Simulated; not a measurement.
**A two-dimensional sheet of InP of the honeycomb type: a line through an energy map**

Aim: follow the energy of a two-dimensional sheet of InP of the honeycomb type (2 atoms in the cell) along one coordinate, lattice constant a of the sheet (both vectors scaled alike), with the other held at buckling: height of In1 above P2 = 0.000 Å.

Method: DFT LDA, scalar-relativistic, plane waves, PAW.

28 further runs of the same task are left out: 28 set aside as unsound or not needed. Runs told in other sessions of the task aren't counted.

## 1. The starting structure

Symmetry: P-6m2, No. 187, hexagonal system. Conventional cell: a = 3.879 Å, b = 3.879 Å, c = 28.000 Å, α = 90.00°, β = 90.00°, γ = 120.00°. In (site symmetry -6m2) is surrounded by 3 P at 2.24 Å. P (site symmetry -6m2) has 3 In at 2.24 Å in its first shell of neighbours.

As a file:

```cif
data_structure
_symmetry_space_group_name_H-M 'P 1'
_symmetry_Int_Tables_number 1
_cell_length_a 3.8790
_cell_length_b 3.8790
_cell_length_c 28.0000
_cell_angle_alpha 90.000
_cell_angle_beta 90.000
_cell_angle_gamma 120.000
_cell_volume 364.86
loop_
_atom_site_label
_atom_site_type_symbol
_atom_site_fract_x
_atom_site_fract_y
_atom_site_fract_z
_atom_site_occupancy
In1 In 0.33333 0.66667 0.50000 1
P1 P 0.66667 0.33333 0.50000 1
```

This is the geometry of the first run shown, built on a cell relaxed beforehand with the same method.

## 2. Plan of the line

Atoms count from 1 in the order of the input.

The lattice constant and the buckling of a sheet are varied, nothing relaxed.

First coordinate, lattice constant a of the sheet (both vectors scaled alike): 8 values from 3.879 to 4.345 Å. Second coordinate, buckling: height of In1 above P2: 8 values from 0.000 to 1.000 Å.

Nothing else is relaxed. Points are written as (first, second).

## 3. The run at (3.879 Å, 0.000 Å)

The sheet is isolated along c: the input cuts the Coulomb interaction between periodic copies.

Input file input.yaml:

```yaml
crystal:
  lattice:
    - [3.879, 0.0, 0.0]
    - [-1.9395, 3.3593125413, 0.0]
    - [0.0, 0.0, 28.0]
  atoms:
    - { symbol: In, position: [0.3333333333, 0.6666666667, 0.5] }
    - { symbol: P, position: [0.6666666667, 0.3333333333, 0.5] }
  periodic: [true, true, false]
basis:
  ecutwfc: 420
kpoints:
  mp_grid: { grid: [9, 9, 1] }
hamiltonian:
  xc: lda
  pseudopotentials: { kind: paw, paw: { folder: soft_1 } }
scf:
  occupations: { method: gaussian, width: 0.02 }
output:
  forces: true
  stress: true
  eigenvalues: true
```

Started as:

```console
$ dft run input.yaml --threads 1 --pin off --max-ram 3072MiB --backend cpu --events-out ev --progress --plain --runs-dir out
```

What it wrote:

```text
Warning: <dir> the record states the generating functional pbe (its physics header spells it `PBE`), which answers neither for hamiltonian.xc's functional nor for the lda family's — results may be inconsistent (PPs are generated against a specific XC)
Warning: <dir> the record states the generating functional pbe (its physics header spells it `PBE`), which answers neither for hamiltonian.xc's functional nor for the lda family's — results may be inconsistent (PPs are generated against a specific XC)
Warning: RAYON_NUM_THREADS=1 ignored (pool sized by the plan → 1); use --threads N
Engine: dft, aarch64-unknown-linux-gnu
Pseudopotentials: kind: paw
Pseudopotential: In, paw, valence charge 13, recommended cutoff 420 eV (normal), <dir>
Pseudopotential: P, paw, valence charge 5, recommended cutoff 420 eV (normal), <dir>
Functional definition: SPW92
  exchange = slater_x
  correlation = pw_c
Crystal: 2 atoms, lattice volume = 364.862 Å³
Basis set: ecut = 420 eV, 7197 PW (Γ)
Bands: 13, of which v1, the nominal top of the filled ones, is band 9 counted from 1 (8 counted from 0)
Symmetry: 12 space group operations
Space group: P-6m2 (ITA 187), of the structure as read, at distance tolerance 7.1e-5 Å
k-points: 12 of 81 (time reversal used)
Non-local potential: In, projectors of the file, l = 0: 2, l = 1: 2, l = 2: 2, l = 3: 1
Non-local potential: P, projectors of the file, l = 0: 2, l = 1: 2, l = 2: 1
PAW form: soft (Blöchl's): semilocal exchange-correlation on the pseudo side does not see the compensation charge
PAW frozen core: In, regenerated for the run's functional, and the local potential with it (the file was generated under x = pbe(κ = 0.804, μ = 0.2195149727645171), c = pbe(β = 0.06672455060314922))
PAW frozen core: P, regenerated for the run's functional, and the local potential with it (the file was generated under x = pbe(κ = 0.804, μ = 0.2195149727645171), c = pbe(β = 0.06672455060314922))
PAW one-centre angular grid: In, 590 points (default); XC on 64 Gauss nodes
PAW one-centre angular grid: P, 110 points (default); XC on 64 Gauss nodes
Initial density: superposition of atomic densities (neutral atoms: chi_scale 0, normalization atom)
Initial wavefunctions: pseudopotential atomic-orbital guess
Functional: x = slater, c = lda
SCF iter   1: F=—  HF=-6182.726033 eV  |F-HF|=—  |Δ(HF+E_count)|=         —  Δρ=1.88e-2  dr2=2.49e0  ethr=3.10e-3  ⟨swp⟩=14.4  Hψ=1907  notcnv=0
preconditioner: auto → none  [insulator: Δε(μ)=2.675 eV  Ē_g=14.694 eV  σ=0.020 eV  W_gap=1.00  n_scr=14 (ndim 8)  ℏωp=8.2 eV  f_vac=0.797  D(μ)=0.00/eV (n_scr^D=0)  ε∞_Penn≈1.3]
SCF iter   2: F=—  HF=-6181.911757 eV  |F-HF|=—  |Δ(HF+E_count)|=   8.14e-1  Δρ=7.45e-3  dr2=1.85e-1  ethr=3.10e-3  ⟨swp⟩=4.3  Hψ=532  notcnv=0
SCF iter   3: F=—  HF=-6181.859831 eV  |F-HF|=—  |Δ(HF+E_count)|=   5.19e-2  Δρ=3.01e-3  dr2=2.05e-2  ethr=1.03e-3  ⟨swp⟩=3.9  Hψ=402  notcnv=0
SCF iter   4: F=—  HF=-6181.857669 eV  |F-HF|=—  |Δ(HF+E_count)|=   2.16e-3  Δρ=7.27e-4  dr2=1.20e-3  ethr=1.14e-4  ⟨swp⟩=3.8  Hψ=377  notcnv=0
SCF iter   5: F=—  HF=-6181.857356 eV  |F-HF|=—  |Δ(HF+E_count)|=   3.13e-4  Δρ=1.02e-4  dr2=2.20e-5  ethr=6.66e-6  ⟨swp⟩=3.2  Hψ=429  notcnv=0
SCF iter   6: F=—  HF=-6181.857384 eV  |F-HF|=—  |Δ(HF+E_count)|=   2.75e-5  Δρ=1.32e-5  dr2=9.77e-7  ethr=1.22e-7  ⟨swp⟩=3.2  Hψ=311  notcnv=0
SCF iter   7: F=-6181.857384 eV  HF=-6181.857384 eV  |F-HF|=2.64e-9  |Δ(HF+E_count)|=   1.27e-7  Δρ=2.21e-6  dr2=1.07e-8  ethr=5.56e-10  ⟨swp⟩=13.8  Hψ=1347  notcnv=0
SCF 1 converged in 7 iterations: F = -6181.857384 eV  dr2 = 1.07e-8
SCF converged after 7 iterations
Free energy (F): -6181.857384 eV
Harris-Foulkes:  -6181.857384 eV  (|F-HF|=2.64e-9)
Internal energy: -6181.857384 eV  (E = F + TS)
E sigma→0 (E₀):  -6181.857384 eV
Fermi energy:    -4.196707 eV
--- Per-component energies (eV) ---
  E_band       = -274.325066
  E_kinetic    = 295.632949
  E_local      = -15530.360455  (includes V_loc(G=0)·N_el)
  E_nonlocal   = 364.862102
  E_hartree    = 7518.814873
  E_xc         = -216.552143
  E_vxc        = -154.654384  (∫ρ·V_xc dr)
  E_paw        = -4598.964926  (= ΣΔE_a)
  E_vpaw       = -287.434304  (= ΣTr[D̂ρ^β])
  E_aug_tail   = 0.000078  (compensation charges beyond the density's cutoff)
  E_ewald      = 5984.308252
  E_core_change = 0.401886  (= ΣΔE_core)
  E_smearing   = -0.000000  (= −TS)
  E_closure    = 0.000000  (closes the sum)
  Σ components = -6181.857384   (vs F -6181.857384, Δ=0.00e0)
--- Forces (eV/Å), atoms counted from 1 ---
  atom   1  In     0.00000000    -0.00000000    -0.00000000
  atom   2  P      0.00000000     0.00000000    -0.00000000
  max |Σ_I F_I| component: 3.70e-17 eV/Å
--- 2D stress c σ (N/m, compression-positive) ---
       10.618541       0.000000       0.000000
       -0.000000      10.618541       0.000000
        0.000000       0.000000       0.000000
  P = ½ c Tr σ = 10.6185 N/m
--- Band table (eV; the first three rows and the last of 12) ---
  k-point 0: bands = ["-20.0208", "-19.8577", "-19.8577", "-19.3944", "-19.3944", "-16.3406", "-7.7849", "-5.3335", "-5.3335", "-3.1080", "-1.0107 (-1.0108°)", "-0.4362", "-0.0851"]
  k-point 1: bands = ["-20.0301", "-19.8350", "-19.8230", "-19.4036", "-19.3963", "-16.2239", "-7.6265", "-6.5106", "-5.6771", "-2.3694", "-0.8313 (-0.8314°)", "-0.3526", "-0.0698"]
  k-point 2: bands = ["-20.0588", "-19.7767", "-19.7327", "-19.4265", "-19.4010", "-15.8685", "-8.3704", "-7.1711", "-6.3716", "-2.0561", "-0.6261 (-0.6261°)", "-0.5397", "0.6822"]
  k-point 11: bands = ["-20.0527", "-19.6823", "-19.5777", "-19.4589", "-19.4340", "-14.1381", "-11.3703", "-9.3850", "-5.2855", "-2.8179", "0.4620", "0.7023", "2.3556"]
  ° read free of the cell's end (the report's vacuum.weakly_bound_levels)
```

It took 6 s on 1 thread of Arm Neoverse V1, shared host; peak memory 0.38 GiB.

From the log: gap on the mesh 2.18 eV; ionisation potential 5.29 eV; electron affinity 3.11 eV.

## 4. Point (3.946 Å, 0.000 Å)

input.yaml: that of step 3 with these lines changed.

```diff
@@ -2,4 +2,4 @@
   lattice:
-    - [3.879, 0.0, 0.0]
-    - [-1.9395, 3.3593125413, 0.0]
+    - [3.946, 0.0, 0.0]
+    - [-1.973, 3.4173362433, 0.0]
     - [0.0, 0.0, 28.0]
```

Started as:

```console
$ dft run input.yaml --threads 1 --pin off --max-ram 3072MiB --backend cpu --events-out ev --progress --plain --runs-dir out
```

What it wrote:

```text
Warning: <dir> the record states the generating functional pbe (its physics header spells it `PBE`), which answers neither for hamiltonian.xc's functional nor for the lda family's — results may be inconsistent (PPs are generated against a specific XC)
Warning: <dir> the record states the generating functional pbe (its physics header spells it `PBE`), which answers neither for hamiltonian.xc's functional nor for the lda family's — results may be inconsistent (PPs are generated against a specific XC)
Warning: RAYON_NUM_THREADS=1 ignored (pool sized by the plan → 1); use --threads N
[... 7 set-up lines as earlier in the session ...]
Crystal: 2 atoms, lattice volume = 377.575 Å³
Basis set: ecut = 420 eV, 7473 PW (Γ)
Bands: 13, of which v1, the nominal top of the filled ones, is band 9 counted from 1 (8 counted from 0)
[... 1 set-up line as earlier in the session ...]
Space group: P-6m2 (ITA 187), of the structure as read, at distance tolerance 7.2e-5 Å
k-points: 12 of 81 (time reversal used)
[... 10 set-up lines as earlier in the session ...]
SCF iter   1: F=—  HF=-6182.930701 eV  |F-HF|=—  |Δ(HF+E_count)|=         —  Δρ=1.79e-2  dr2=2.39e0  ethr=3.10e-3  ⟨swp⟩=14.2  Hψ=1873  notcnv=0
preconditioner: auto → none  [insulator: Δε(μ)=2.317 eV  Ē_g=14.487 eV  σ=0.020 eV  W_gap=1.00  n_scr=14 (ndim 8)  ℏωp=8.1 eV  f_vac=0.797  D(μ)=0.00/eV (n_scr^D=0)  ε∞_Penn≈1.3]
SCF iter   2: F=—  HF=-6182.169526 eV  |F-HF|=—  |Δ(HF+E_count)|=   7.61e-1  Δρ=7.38e-3  dr2=1.98e-1  ethr=3.10e-3  ⟨swp⟩=4.2  Hψ=529  notcnv=0
SCF iter   3: F=—  HF=-6182.113534 eV  |F-HF|=—  |Δ(HF+E_count)|=   5.60e-2  Δρ=2.94e-3  dr2=2.09e-2  ethr=1.10e-3  ⟨swp⟩=4.2  Hψ=402  notcnv=0
SCF iter   4: F=—  HF=-6182.111035 eV  |F-HF|=—  |Δ(HF+E_count)|=   2.50e-3  Δρ=6.24e-4  dr2=9.11e-4  ethr=1.16e-4  ⟨swp⟩=3.6  Hψ=357  notcnv=0
SCF iter   5: F=—  HF=-6182.110821 eV  |F-HF|=—  |Δ(HF+E_count)|=   2.13e-4  Δρ=8.86e-5  dr2=1.64e-5  ethr=5.06e-6  ⟨swp⟩=3.3  Hψ=390  notcnv=0
SCF iter   6: F=—  HF=-6182.110846 eV  |F-HF|=—  |Δ(HF+E_count)|=   2.47e-5  Δρ=1.17e-5  dr2=6.53e-7  ethr=9.14e-8  ⟨swp⟩=3.2  Hψ=316  notcnv=0
SCF iter   7: F=-6182.110846 eV  HF=-6182.110846 eV  |F-HF|=3.61e-9  |Δ(HF+E_count)|=  6.51e-10  Δρ=1.63e-6  dr2=5.55e-9  ethr=5.56e-10  ⟨swp⟩=13.5  Hψ=1304  notcnv=0
SCF 1 converged in 7 iterations: F = -6182.110846 eV  dr2 = 5.55e-9
SCF converged after 7 iterations
Free energy (F): -6182.110846 eV
Harris-Foulkes:  -6182.110846 eV  (|F-HF|=3.61e-9)
Internal energy: -6182.110846 eV  (E = F + TS)
E sigma→0 (E₀):  -6182.110846 eV
Fermi energy:    -4.403591 eV
--- Per-component energies (eV) ---
  E_band       = -273.871682
  E_kinetic    = 293.577252
  E_local      = -15063.628911  (includes V_loc(G=0)·N_el)
  E_nonlocal   = 364.543908
  E_hartree    = 7286.266622
  E_xc         = -215.648528
  E_vxc        = -153.537081  (∫ρ·V_xc dr)
  E_paw        = -4598.904486  (= ΣΔE_a)
  E_vpaw       = -287.359071  (= ΣTr[D̂ρ^β])
  E_aug_tail   = 0.000072  (compensation charges beyond the density's cutoff)
  E_ewald      = 5751.281339
  E_core_change = 0.401886  (= ΣΔE_core)
  E_smearing   = -0.000000  (= −TS)
  E_closure    = 0.000000  (closes the sum)
  Σ components = -6182.110846   (vs F -6182.110846, Δ=0.00e0)
--- Forces (eV/Å), atoms counted from 1 ---
  atom   1  In    -0.00000000    -0.00000000     0.00000000
  atom   2  P      0.00000000     0.00000000     0.00000000
  max |Σ_I F_I| component: 7.40e-17 eV/Å
--- 2D stress c σ (N/m, compression-positive) ---
        7.376379       0.000000       0.000000
       -0.000000       7.376379       0.000000
        0.000000       0.000000       0.000000
  P = ½ c Tr σ = 7.3764 N/m
--- Band table (eV; the first three rows and the last of 12) ---
  k-point 0: bands = ["-19.9421", "-19.7974", "-19.7974", "-19.4072", "-19.4072", "-16.2285", "-7.6499", "-5.4988", "-5.4988", "-3.5024", "-1.0358 (-1.0358°)", "-0.4545", "-0.2516"]
  k-point 1: bands = ["-19.9500", "-19.7779", "-19.7698", "-19.4148", "-19.4088", "-16.1137", "-7.5002", "-6.6674", "-5.8125", "-2.6953", "-0.8797 (-0.8798°)", "-0.3923", "-0.2647"]
  k-point 2: bands = ["-19.9746", "-19.7277", "-19.6973", "-19.4339", "-19.4127", "-15.7679", "-8.4552", "-7.0696", "-6.4531", "-2.3059", "-0.6599 (-0.6599°)", "-0.6548", "0.6385"]
  k-point 11: bands = ["-19.9694", "-19.6459", "-19.5739", "-19.4609", "-19.4402", "-14.1676", "-11.3061", "-9.2548", "-5.3049", "-2.8563", "0.4008", "0.4241", "2.1475"]
  ° read free of the cell's end (the report's vacuum.weakly_bound_levels)
```

Run time: 6.2 s. Hardware: 1 thread of Arm Neoverse V1, shared host; peak memory 0.39 GiB.

Read from this run: gap on the mesh 1.80 eV; ionisation potential 5.30 eV; electron affinity 3.50 eV.

## 5. Point (4.012 Å, 0.000 Å)

input.yaml: that of step 4 with these lines changed.

```diff
@@ -2,4 +2,4 @@
   lattice:
-    - [3.946, 0.0, 0.0]
-    - [-1.973, 3.4173362433, 0.0]
+    - [4.012, 0.0, 0.0]
+    - [-2.006, 3.47449392, 0.0]
     - [0.0, 0.0, 28.0]
```

Started as:

```console
$ dft run input.yaml --threads 1 --pin off --max-ram 3072MiB --backend cpu --events-out ev --progress --plain --runs-dir out
```

What it wrote:

```text
[... 34 lines left out ...]
SCF 1 converged in 7 iterations: F = -6182.281184 eV  dr2 = 5.36e-9
SCF converged after 7 iterations
Free energy (F): -6182.281184 eV
Harris-Foulkes:  -6182.281184 eV  (|F-HF|=4.01e-9)
Internal energy: -6182.281184 eV  (E = F + TS)
E sigma→0 (E₀):  -6182.281184 eV
Fermi energy:    -4.603276 eV
--- Per-component energies (eV) ---
  E_band       = -273.516087
  E_kinetic    = 291.700228
  E_local      = -14627.426183  (includes V_loc(G=0)·N_el)
  E_nonlocal   = 364.284231
  E_hartree    = 7068.849104
  E_xc         = -214.818008
  E_vxc        = -152.505921  (∫ρ·V_xc dr)
  E_paw        = -4598.835581  (= ΣΔE_a)
  E_vpaw       = -287.265090  (= ΣTr[D̂ρ^β])
  E_aug_tail   = 0.000070  (compensation charges beyond the density's cutoff)
  E_ewald      = 5533.563069
  E_core_change = 0.401886  (= ΣΔE_core)
  E_smearing   = -0.000000  (= −TS)
  E_closure    = -0.000000  (closes the sum)
  Σ components = -6182.281184   (vs F -6182.281184, Δ=0.00e0)
--- Forces (eV/Å), atoms counted from 1 ---
  atom   1  In     0.00000000    -0.00000000     0.00000000
  atom   2  P      0.00000000     0.00000000     0.00000000
  max |Σ_I F_I| component: 3.70e-17 eV/Å
--- 2D stress c σ (N/m, compression-positive) ---
        4.711771       0.000000       0.000000
       -0.000000       4.711771       0.000000
        0.000000       0.000000       0.000000
  P = ½ c Tr σ = 4.7118 N/m
--- Band table (eV; the first three rows and the last of 12) ---
  k-point 0: bands = ["-19.8847", "-19.7539", "-19.7539", "-19.4272", "-19.4272", "-16.1150", "-7.5232", "-5.6404", "-5.6404", "-3.8875", "-1.0475 (-1.0475°)", "-0.4780", "-0.4056"]
  k-point 1: bands = ["-19.8905", "-19.7371", "-19.7329", "-19.4335", "-19.4285", "-16.0028", "-7.3814", "-6.8080", "-5.9277", "-3.0225", "-0.9137 (-0.9137°)", "-0.4397", "-0.4330"]
  k-point 2: bands = ["-19.9104", "-19.6940", "-19.6761", "-19.4494", "-19.4318", "-15.6682", "-8.5293", "-6.9736", "-6.5202", "-2.5516", "-0.7792 (-0.7792°)", "-0.6861", "0.4791"]
  k-point 11: bands = ["-19.9046", "-19.6233", "-19.5791", "-19.4719", "-19.4547", "-14.1883", "-11.2416", "-9.1300", "-5.3193", "-2.8927", "0.1071", "0.3901", "1.9514"]
  ° read free of the cell's end (the report's vacuum.weakly_bound_levels)
```

Run time: 6.2 s. Hardware: 1 thread of Arm Neoverse V1, shared host; peak memory 0.39 GiB.

Read from this run: gap on the mesh 1.43 eV; ionisation potential 5.32 eV; electron affinity 3.89 eV.

## 6. Point (4.079 Å, 0.000 Å)

input.yaml: that of step 5 with these lines changed.

```diff
@@ -2,4 +2,4 @@
   lattice:
-    - [4.012, 0.0, 0.0]
-    - [-2.006, 3.47449392, 0.0]
+    - [4.079, 0.0, 0.0]
+    - [-2.0395, 3.532517622, 0.0]
     - [0.0, 0.0, 28.0]
```

Started as:

```console
$ dft run input.yaml --threads 1 --pin off --max-ram 3072MiB --backend cpu --events-out ev --progress --plain --runs-dir out
```

What it wrote:

```text
Warning: <dir> the record states the generating functional pbe (its physics header spells it `PBE`), which answers neither for hamiltonian.xc's functional nor for the lda family's — results may be inconsistent (PPs are generated against a specific XC)
Warning: <dir> the record states the generating functional pbe (its physics header spells it `PBE`), which answers neither for hamiltonian.xc's functional nor for the lda family's — results may be inconsistent (PPs are generated against a specific XC)
Warning: RAYON_NUM_THREADS=1 ignored (pool sized by the plan → 1); use --threads N
[... 7 set-up lines as earlier in the session ...]
Crystal: 2 atoms, lattice volume = 403.456 Å³
Basis set: ecut = 420 eV, 7857 PW (Γ)
Bands: 13, of which v1, the nominal top of the filled ones, is band 9 counted from 1 (8 counted from 0)
[... 1 set-up line as earlier in the session ...]
Space group: P-6m2 (ITA 187), of the structure as read, at distance tolerance 7.4e-5 Å
k-points: 12 of 81 (time reversal used)
[... 10 set-up lines as earlier in the session ...]
SCF iter   1: F=—  HF=-6183.127333 eV  |F-HF|=—  |Δ(HF+E_count)|=         —  Δρ=1.63e-2  dr2=2.25e0  ethr=3.10e-3  ⟨swp⟩=13.7  Hψ=1787  notcnv=0
preconditioner: auto → none  [insulator: Δε(μ)=1.638 eV  Ē_g=14.097 eV  σ=0.020 eV  W_gap=1.00  n_scr=14 (ndim 8)  ℏωp=7.8 eV  f_vac=0.797  D(μ)=0.00/eV (n_scr^D=0)  ε∞_Penn≈1.3]
SCF iter   2: F=—  HF=-6182.458778 eV  |F-HF|=—  |Δ(HF+E_count)|=   6.69e-1  Δρ=7.36e-3  dr2=2.43e-1  ethr=3.10e-3  ⟨swp⟩=4.2  Hψ=528  notcnv=0
SCF iter   3: F=—  HF=-6182.388790 eV  |F-HF|=—  |Δ(HF+E_count)|=   7.00e-2  Δρ=2.87e-3  dr2=2.32e-2  ethr=1.35e-3  ⟨swp⟩=3.8  Hψ=389  notcnv=0
SCF iter   4: F=—  HF=-6182.385358 eV  |F-HF|=—  |Δ(HF+E_count)|=   3.43e-3  Δρ=5.21e-4  dr2=6.65e-4  ethr=1.29e-4  ⟨swp⟩=3.6  Hψ=343  notcnv=0
SCF iter   5: F=—  HF=-6182.385194 eV  |F-HF|=—  |Δ(HF+E_count)|=   1.64e-4  Δρ=8.66e-5  dr2=1.93e-5  ethr=3.69e-6  ⟨swp⟩=3.5  Hψ=417  notcnv=0
SCF iter   6: F=—  HF=-6182.385223 eV  |F-HF|=—  |Δ(HF+E_count)|=   2.85e-5  Δρ=1.17e-5  dr2=8.10e-7  ethr=1.07e-7  ⟨swp⟩=3.1  Hψ=299  notcnv=0
SCF iter   7: F=-6182.385223 eV  HF=-6182.385223 eV  |F-HF|=8.92e-9  |Δ(HF+E_count)|=   3.34e-8  Δρ=1.63e-6  dr2=8.76e-9  ethr=5.56e-10  ⟨swp⟩=13.2  Hψ=1194  notcnv=0
SCF 1 converged in 7 iterations: F = -6182.385223 eV  dr2 = 8.76e-9
SCF converged after 7 iterations
Free energy (F): -6182.385223 eV
Harris-Foulkes:  -6182.385223 eV  (|F-HF|=8.92e-9)
Internal energy: -6182.385223 eV  (E = F + TS)
E sigma→0 (E₀):  -6182.385223 eV
Fermi energy:    -4.799023 eV
--- Per-component energies (eV) ---
  E_band       = -273.233337
  E_kinetic    = 289.934707
  E_local      = -14206.968099  (includes V_loc(G=0)·N_el)
  E_nonlocal   = 364.068247
  E_hartree    = 6859.204988
  E_xc         = -214.033524
  E_vxc        = -151.527695  (∫ρ·V_xc dr)
  E_paw        = -4598.753910  (= ΣΔE_a)
  E_vpaw       = -287.146998  (= ΣTr[D̂ρ^β])
  E_aug_tail   = 0.000073  (compensation charges beyond the density's cutoff)
  E_ewald      = 5323.760409
  E_core_change = 0.401886  (= ΣΔE_core)
  E_smearing   = -0.000000  (= −TS)
  E_closure    = -0.000000  (closes the sum)
  Σ components = -6182.385223   (vs F -6182.385223, Δ=0.00e0)
--- Forces (eV/Å), atoms counted from 1 ---
  atom   1  In     0.00000000    -0.00000000     0.00000000
  atom   2  P      0.00000000     0.00000000     0.00000000
  max |Σ_I F_I| component: 0.00e0 eV/Å
--- 2D stress c σ (N/m, compression-positive) ---
        2.466988       0.000000       0.000000
        0.000000       2.466988       0.000000
        0.000000       0.000000       0.000000
  P = ½ c Tr σ = 2.4670 N/m
--- Band table (eV; the first three rows and the last of 12) ---
  k-point 0: bands = ["-19.8442", "-19.7237", "-19.7237", "-19.4535", "-19.4535", "-15.9974", "-7.4005", "-5.7649", "-5.7649", "-4.2687", "-1.0514", "-0.5527", "-0.5527"]
  k-point 1: bands = ["-19.8475", "-19.7093", "-19.7087", "-19.4587", "-19.4545", "-15.8885", "-7.2661", "-6.9389", "-6.0283", "-3.3498", "-0.9449 (-0.9450°)", "-0.5792", "-0.4977"]
  k-point 2: bands = ["-19.8621", "-19.6724", "-19.6659", "-19.4718", "-19.4573", "-15.5669", "-8.5961", "-6.8801", "-6.5763", "-2.7987", "-0.9000 (-0.9000°)", "-0.7253", "0.2481"]
  k-point 11: bands = ["-19.8543", "-19.6118", "-19.5920", "-19.4905", "-19.4763", "-14.2018", "-11.1752", "-9.0067", "-5.3296", "-2.9282", "-0.1866", "0.3586", "1.7621"]
  ° read free of the cell's end (the report's vacuum.weakly_bound_levels)
```

It took 6.2 s on 1 thread of Arm Neoverse V1, shared host; peak memory 0.4 GiB.

Read from this run: gap on the mesh 1.06 eV; ionisation potential 5.33 eV; electron affinity 4.27 eV.

(Part 1 of 2 ends here.)
